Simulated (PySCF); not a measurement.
# MnH8O4 (+3): ligand-field states, part 3 of 3

PySCF 2.14.0. Atoms count from 0.

### Step 8. Ligand-field states: state-averaged CASSCF (angle to the S4 axis at 80°)

Job settings and geometry (Å):

```
{"job": {"kind": "lf", "basis": {"metal": "x2c-TZVPall", "ligand": "x2c-SVPall"}, "nevpt": true, "reuse": true}, "charge": 3, "metal": "Mn", "open_shell": "d4"}
Mn     0.000000     0.000000     0.000000
O      1.312647     1.312647     0.327327
H      1.165048     2.261064     0.427175
H      2.261064     1.165048     0.427175
O     -1.312647    -1.312647     0.327327
H     -1.165048    -2.261064     0.427175
H     -2.261064    -1.165048     0.427175
O     -1.312647     1.312647    -0.327327
H     -2.261064     1.165048    -0.427175
H     -1.165048     2.261064    -0.427175
O      1.312647    -1.312647    -0.327327
H      2.261064    -1.165048    -0.427175
H      1.165048    -2.261064    -0.427175
```

Level: state-averaged CASSCF of the metal d shell, SC-NEVPT2 on the averaged canonical orbitals, state-interaction spin-orbit coupling.

What it wrote:

```text
basis functions 144, electrons 62, active (4e, 5o)
start from the orbitals of the previous structure
stage 1: DIIS on the effective Fock matrix, level shift 0.30
cycle   1  E = -1457.5045556992  dE = -1.458e+03  max|g| = 1.612e+00
cycle   2  E = -1459.8285706416  dE = -2.324e+00  max|g| = 4.715e-01
cycle   3  E = -1460.0051020870  dE = -1.765e-01  max|g| = 1.713e-01
cycle   4  E = -1460.0432712618  dE = -3.817e-02  max|g| = 1.044e-01
cycle   5  E = -1460.0443326289  dE = -1.061e-03  max|g| = 1.334e-01
cycle   6  E = -1460.0524383982  dE = -8.106e-03  max|g| = 8.768e-02
cycle   7  E = -1460.0534374434  dE = -9.990e-04  max|g| = 7.547e-02
cycle   8  E = -1460.0556328433  dE = -2.195e-03  max|g| = 5.347e-02
cycle   9  E = -1460.0576321457  dE = -1.999e-03  max|g| = 4.521e-02
cycle  10  E = -1460.0587604107  dE = -1.128e-03  max|g| = 3.263e-02
cycle  11  E = -1460.0574852360  dE =  1.275e-03  max|g| = 5.273e-02
cycle  12  E = -1460.0532885664  dE =  4.197e-03  max|g| = 6.348e-02
cycle  13  E = -1460.0380787055  dE =  1.521e-02  max|g| = 1.476e-01
cycle  14  E = -1459.9841088702  dE =  5.397e-02  max|g| = 2.336e-01
cycle  15  E = -1459.7574779406  dE =  2.266e-01  max|g| = 6.085e-01
stage 2: quasi-Newton rotations from the point of smallest gradient
cycle  17  E = -1460.0600280517  dE = -1.268e-03  max|g| = 1.458e-02
cycle  18  E = -1460.0602425888  dE = -2.145e-04  max|g| = 8.957e-03
cycle  19  E = -1460.0602842551  dE = -4.167e-05  max|g| = 1.112e-03
cycle  20  E = -1460.0602857759  dE = -1.521e-06  max|g| = 2.838e-04
cycle  21  E = -1460.0602859110  dE = -1.351e-07  max|g| = 6.049e-05
cycle  22  E = -1460.0602859162  dE = -5.170e-09  max|g| = 1.522e-05
cycle  23  E = -1460.0602859165  dE = -2.894e-10  max|g| = 1.893e-06
converged average energy = -1460.0602859165

 mult deg   label        CASSCF/cm-1   NEVPT2/cm-1
   5   1   5B2                 0.0           0.0
   3   2   3E              22381.4       20307.1
   3   1   3A2             22460.6       21058.7
   5   2   5E              18864.7       21555.6
   3   1   3B2             22996.8       21900.9
   3   2   3E              25303.0       23349.5
   5   1   5A1             20111.6       23853.4
   3   1   3A2             27129.8       24761.0
   3   1   3A1             26674.0       24794.5
   5   1   5B1             20525.6       24924.2
   3   1   3B2             29580.9       26860.4
   3   2   3E              30173.1       27636.1
   1   1   1A1             31239.1       27821.6
   1   2   1E              31702.4       28942.1
   1   1   1A1             35340.6       30794.5
   1   1   1B2             32595.0       31029.1
   1   1   1B1             34536.9       31129.9
   3   1   3B1             34171.6       32818.6
   1   2   1E              37017.9       34807.5
   1   1   1A2             40728.1       38021.4
   1   1   1B2             41272.6       38410.2
   3   1   3A2             38027.1       38488.6
   3   2   3E              38120.5       38878.5
   1   2   1E              44110.8       41588.6
   3   2   3E              41188.3       42444.0
   1   1   1A1             43486.2       42615.5
   1   1   1B1             44510.1       42890.0
   3   2   3E              43538.6       44328.5
   3   1   3A1             42757.8       44925.2
   3   1   3B2             43622.4       44934.6
   3   1   3A2             43664.8       45395.6
   3   1   3B1             42601.9       45584.4
   1   1   1A1             49148.1       47279.6
   3   2   3E              45437.7       47604.5
   3   1   3B2             49909.3       47888.9
   3   1   3A1             46582.8       48109.4
   3   1   3A2             50528.1       49232.2
   3   2   3E              51128.2       49482.4
   1   1   1A2             49585.6       49502.7
   1   2   1E              49619.2       49697.9
   3   1   3B1             49653.9       50913.0
   1   1   1B2             51428.8       51076.6
   3   1   3A1             52591.6       51980.6
   1   2   1E              52831.8       52421.6
   3   1   3B1             54582.3       53139.1
   3   2   3E              53208.2       53417.4
   1   1   1B1             54147.1       55880.0
   1   1   1B1             57800.0       56827.7
   1   1   1A1             59330.6       58084.2
   1   1   1B2             60353.5       58973.4
   1   1   1A2             62237.6       60722.6
   1   2   1E              61396.2       60937.7
   1   2   1E              63236.9       62103.9
   1   1   1B2             65960.3       63295.5
   1   1   1A1             65184.9       64821.0
   1   2   1E              68973.2       65963.2
   3   1   3A2             69831.7       68248.2
   3   2   3E              71688.1       70262.5
   3   1   3B2             75390.2       71369.2
   3   2   3E              76376.9       72113.0

spin-orbit levels / cm-1
      0.00  x1  5B2 1.00
      0.02  x1  5B2 1.00
      8.31  x2  5B2 1.00
     11.08  x1  5B2 1.00
  20154.91  x1  3E 0.94 5E 0.03
  20225.71  x1  3E 0.96 5E 0.03
  20259.15  x2  3E 0.95 5E 0.04
  20304.29  x1  3E 0.97
  20334.28  x1  3E 0.97
  21023.39  x2  3A2 0.93 5E 0.05
  21039.86  x1  3A2 0.95 5E 0.03
  21372.67  x2  5E 0.92 3A2 0.05
  21427.76  x1  5E 0.88 3E 0.04
  21500.96  x1  5E 0.95 3E 0.04
  21542.43  x2  5E 0.90 3E 0.04 3B2 0.03
  21584.11  x1  5E 0.85 3B2 0.11
  21636.95  x1  5E 0.95
  21676.65  x2  5E 0.84 3B2 0.16
  21953.46  x1  3B2 0.89 5E 0.10
  21956.36  x2  3B2 0.81 5E 0.19
  23100.62  x1  3E 0.87 3A2 0.07 5E 0.03
  23246.02  x1  3E 0.99
  23310.22  x2  3E 0.89 3A2 0.05
  23483.47  x1  3E 0.91 5A1 0.07
  23500.77  x1  3E 0.90 5A1 0.07
  23897.10  x1  5A1 0.89 3E 0.04 3A2 0.04
  23900.02  x2  5A1 0.89 3E 0.06 3A2 0.03
  23907.55  x1  5A1 0.92 3E 0.07
  23909.79  x1  5A1 0.91 3E 0.08
  24758.39  x2  3A1 0.81 3A2 0.15
```

Wall time 8.4 s (1 thread of Arm Neoverse V2, shared host); peak memory 0.31 GiB.

In short:

```csv
quantity,value
spin-orbit constant ζ,338 cm⁻¹
```

Powder susceptibility:

```csv
T (K),χT (cm³ K/mol),μ(eff)
2,2.289,4.28
20,2.939,4.85
100,2.972,4.88
300,2.980,4.88
```

### Step 9. Ligand-field states: state-averaged CASSCF (angle to the S4 axis at 90°)

Job settings and geometry (Å):

```
{"job": {"kind": "lf", "basis": {"metal": "x2c-TZVPall", "ligand": "x2c-SVPall"}, "nevpt": true, "reuse": true}, "charge": 3, "metal": "Mn", "open_shell": "d4"}
Mn     0.000000     0.000000     0.000000
O      1.332896     1.332896     0.000000
H      1.191475     2.287490     0.000000
H      2.287490     1.191475     0.000000
O     -1.332896    -1.332896     0.000000
H     -1.191475    -2.287490     0.000000
H     -2.287490    -1.191475     0.000000
O     -1.332896     1.332896     0.000000
H     -2.287490     1.191475     0.000000
H     -1.191475     2.287490     0.000000
O      1.332896    -1.332896     0.000000
H      2.287490    -1.191475     0.000000
H      1.191475    -2.287490     0.000000
```

With the program's defaults for keys left out, this is: state-averaged CASSCF of the metal d shell, SC-NEVPT2 on the averaged canonical orbitals, state-interaction spin-orbit coupling.

What it wrote:

```text
basis functions 144, electrons 62, active (4e, 5o)
start from the orbitals of the previous structure
stage 1: DIIS on the effective Fock matrix, level shift 0.30
cycle   1  E = -1456.0927716326  dE = -1.456e+03  max|g| = 2.365e+00
cycle   2  E = -1459.4669290555  dE = -3.374e+00  max|g| = 7.292e-01
cycle   3  E = -1459.8757743652  dE = -4.088e-01  max|g| = 5.714e-01
cycle   4  E = -1460.0022630671  dE = -1.265e-01  max|g| = 1.747e-01
cycle   5  E = -1460.0376268675  dE = -3.536e-02  max|g| = 9.774e-02
cycle   6  E = -1460.0453435349  dE = -7.717e-03  max|g| = 8.082e-02
cycle   7  E = -1460.0425639495  dE =  2.780e-03  max|g| = 1.079e-01
cycle   8  E = -1459.9908080762  dE =  5.176e-02  max|g| = 3.263e-01
cycle   9  E = -1459.8719182271  dE =  1.189e-01  max|g| = 5.592e-01
cycle  10  E = -1459.7238863250  dE =  1.480e-01  max|g| = 6.911e-01
cycle  11  E = -1459.4095788649  dE =  3.143e-01  max|g| = 5.976e-01
cycle  12  E = -1459.2022139494  dE =  2.074e-01  max|g| = 7.284e-01
cycle  13  E = -1458.8560911602  dE =  3.461e-01  max|g| = 1.196e+00
cycle  14  E = -1458.1020633675  dE =  7.540e-01  max|g| = 1.721e+00
cycle  15  E = -1457.0566130159  dE =  1.045e+00  max|g| = 1.742e+00
stage 2: quasi-Newton rotations from the point of smallest gradient
cycle  17  E = -1460.0508606615  dE = -5.517e-03  max|g| = 2.415e-02
cycle  18  E = -1460.0515304857  dE = -6.698e-04  max|g| = 1.425e-02
cycle  19  E = -1460.0516503053  dE = -1.198e-04  max|g| = 2.434e-03
cycle  20  E = -1460.0516540673  dE = -3.762e-06  max|g| = 3.519e-04
cycle  21  E = -1460.0516542336  dE = -1.663e-07  max|g| = 1.205e-04
cycle  22  E = -1460.0516542459  dE = -1.230e-08  max|g| = 2.380e-05
cycle  23  E = -1460.0516542476  dE = -1.740e-09  max|g| = 1.271e-05
cycle  24  E = -1460.0516542477  dE = -1.148e-10  max|g| = 1.792e-06
converged average energy = -1460.0516542477

 mult deg   label        CASSCF/cm-1   NEVPT2/cm-1
   5   1   5B1g                0.0           0.0
   3   2   3Eg             22861.9       21264.7
   3   1   3A2g            22633.4       21338.3
   3   1   3B1g            23106.5       21990.3
   3   2   3Eg             25533.7       23327.3
   5   2   5Eg             21244.6       24183.6
   3   1   3A1g            26910.1       24998.9
   3   1   3A2g            27350.4       25037.7
   5   1   5A1g            21867.0       26030.4
   5   1   5B2g            21885.7       26526.4
   3   1   3B1g            29819.7       27047.5
   3   2   3Eg             30710.7       27904.3
   1   1   1A1g            32150.5       29357.9
   1   2   1Eg             32356.9       29877.7
   1   1   1A1g            36083.5       30930.0
   1   1   1B1g            32761.1       31235.0
   1   1   1B2g            34952.4       31684.5
   3   1   3B2g            34801.6       33371.3
   1   2   1Eg             37021.0       34667.4
   1   1   1A2g            41002.9       38254.9
   1   1   1B1g            41762.1       38891.7
   3   2   3Eg             39060.0       39584.9
   3   1   3A2g            39908.7       40347.3
   1   1   1A1g            42856.1       41942.2
   1   2   1Eg             44833.0       42078.5
   1   1   1B2g            44991.6       43116.6
   3   2   3Eg             43372.0       44959.6
   3   2   3Eg             45604.2       46941.0
   3   1   3A1g            44425.7       47024.8
   3   1   3A2g            45427.8       47228.4
   3   1   3B2g            43987.5       47263.2
   3   1   3B1g            45568.8       47355.3
   1   1   1A1g            49847.1       48011.3
   3   2   3Eg             46839.4       49063.2
   3   1   3A1g            48065.9       49957.1
   3   1   3A2g            51717.9       50195.9
   1   2   1Eg             50496.5       50363.8
   3   1   3B1g            52464.0       50807.3
   3   2   3Eg             53287.4       52022.1
   1   1   1B1g            52506.2       52183.6
   1   1   1A2g            52438.5       52500.7
   3   1   3B2g            51325.9       52694.0
   3   1   3A1g            54132.0       53893.7
   1   2   1Eg             54777.5       54795.8
   3   2   3Eg             55161.8       55070.7
   3   1   3B2g            56376.9       55259.3
   1   1   1B2g            55533.7       57443.0
   1   1   1B2g            58987.8       58493.9
   1   1   1A1g            60814.6       59699.5
   1   1   1B1g            62463.0       60989.9
   1   1   1A2g            63590.0       62391.1
   1   2   1Eg             64254.5       63329.6
   1   2   1Eg             63772.9       63572.5
   1   1   1B1g            67306.9       65277.4
   1   1   1A1g            67565.4       66939.2
   1   2   1Eg             70890.7       67885.4
   3   1   3A2g            71900.0       70946.9
   3   1   3B1g            77369.6       73550.0
   3   2   3Eg             74440.9       73995.7
   3   2   3Eg             78797.8       74993.4

spin-orbit levels / cm-1
      0.00  x1  5B1g 1.00
      0.02  x1  5B1g 1.00
      8.15  x2  5B1g 1.00
     10.86  x1  5B1g 1.00
  21150.18  x1  3Eg 0.81 3A2g 0.17
  21226.86  x1  3Eg 0.99
  21230.71  x2  3Eg 0.74 3A2g 0.25
  21267.80  x1  3Eg 0.99
  21300.66  x1  3Eg 1.00
  21351.41  x2  3A2g 0.74 3Eg 0.25
  21362.68  x1  3A2g 0.82 3Eg 0.17
  21983.28  x2  3B1g 0.99
  21997.42  x1  3B1g 1.00
  22920.39  x1  3Eg 0.85 3A2g 0.07 5Eg 0.06
  23116.28  x1  3Eg 0.95 5Eg 0.05
  23167.69  x2  3Eg 0.86 5Eg 0.09 3A2g 0.04
  23413.92  x1  3Eg 0.91 5Eg 0.08
  23437.87  x1  3Eg 0.91 5Eg 0.08
  23947.72  x2  5Eg 0.92 3A2g 0.03
  24099.78  x1  5Eg 0.86 3Eg 0.09 5A1g 0.03
  24152.18  x1  5Eg 0.92 3Eg 0.05
  24252.19  x2  5Eg 0.89 3Eg 0.08
  24327.83  x1  5Eg 0.89 3Eg 0.09
  24344.95  x1  5Eg 0.90 3Eg 0.09
  24354.27  x2  5Eg 0.99
  24994.16  x2  3A1g 0.84 3A2g 0.10 5Eg 0.04
  25000.03  x1  3A1g 0.96
  25119.40  x1  3A2g 0.85 3Eg 0.05 5Eg 0.04
  25129.87  x2  3A2g 0.77 3A1g 0.13 5Eg 0.04
  26051.84  x1  5A1g 0.97
```

Wall time 8.5 s (1 thread of Arm Neoverse V2, shared host); peak memory 0.31 GiB.

Key values:

```csv
quantity,value
spin-orbit constant ζ,339 cm⁻¹
```

Powder susceptibility:

```csv
T (K),χT (cm³ K/mol),μ(eff)
2,2.299,4.29
20,2.943,4.85
100,2.975,4.88
300,2.982,4.88
```

### Step 10. Ligand field across the series

From the NEVPT2 states (cm⁻¹; the spread is that of the fitted one-electron ligand-field levels):

```csv
step,setting,ground state,next state,orbital spread,Racah B,ζ,"μ(eff), 300 K"
2,as given,5B2,5E at 1833,11347,930,332,4.79
3,angle to the S4 axis at 45,5E,5B2 at 5306,12175,936,332,4.65
4,angle to the S4 axis at 50,5E,5B2 at 1842,11036,930,332,4.62
5,angle to the S4 axis at 60,5B2,5E at 6250,13767,938,333,4.86
6,angle to the S4 axis at 65,5B2,5E at 10586,16175,955,334,4.87
7,angle to the S4 axis at 72,5B2,5E at 16360,19333,990,336,4.88
8,angle to the S4 axis at 80,5B2,3E at 20307,22280,1024,338,4.88
9,angle to the S4 axis at 90,5B1g,3Eg at 21265,23842,1039,339,4.88
```

### Step 11. Summary of results

This closing draws on all 3 parts.

| quantity | value |
| --- | --- |
| spin-orbit constant ζ (step 2, state-averaged CASSCF) | 332 cm⁻¹ |
| ground multiplicity, μ(eff) at 300 K (step 2, 4 donors at 1.89 Å) | 5, 4.79 μB |
| ground multiplicity, μ(eff) at 300 K (step 3, 4 donors at 1.88 Å) | 5, 4.65 μB |
| ground multiplicity, μ(eff) at 300 K (step 4, 4 donors at 1.89 Å) | 5, 4.62 μB |
| ground multiplicity, μ(eff) at 300 K (step 5, 4 donors at 1.88 Å) | 5, 4.86 μB |
| ground multiplicity, μ(eff) at 300 K (step 6, 4 donors at 1.88 Å) | 5, 4.87 μB |
| ground multiplicity, μ(eff) at 300 K (step 7, 4 donors at 1.89 Å) | 5, 4.88 μB |
| ground multiplicity, μ(eff) at 300 K (step 8, 4 donors at 1.89 Å) | 5, 4.88 μB |
| ground multiplicity, μ(eff) at 300 K (step 9, 4 donors at 1.88 Å) | 5, 4.88 μB |

In words: In step 2, χT goes from 2.35 at 2 K to 2.87 cm³ K/mol at 300 K, as higher levels fill or mix in. The spread of the ligand-field levels runs from 11036 cm⁻¹ (angle to the S4 axis at 50) to 23842 cm⁻¹ (angle to the S4 axis at 90); μ(eff) at 300 K: 4.62 to 4.88 μB.
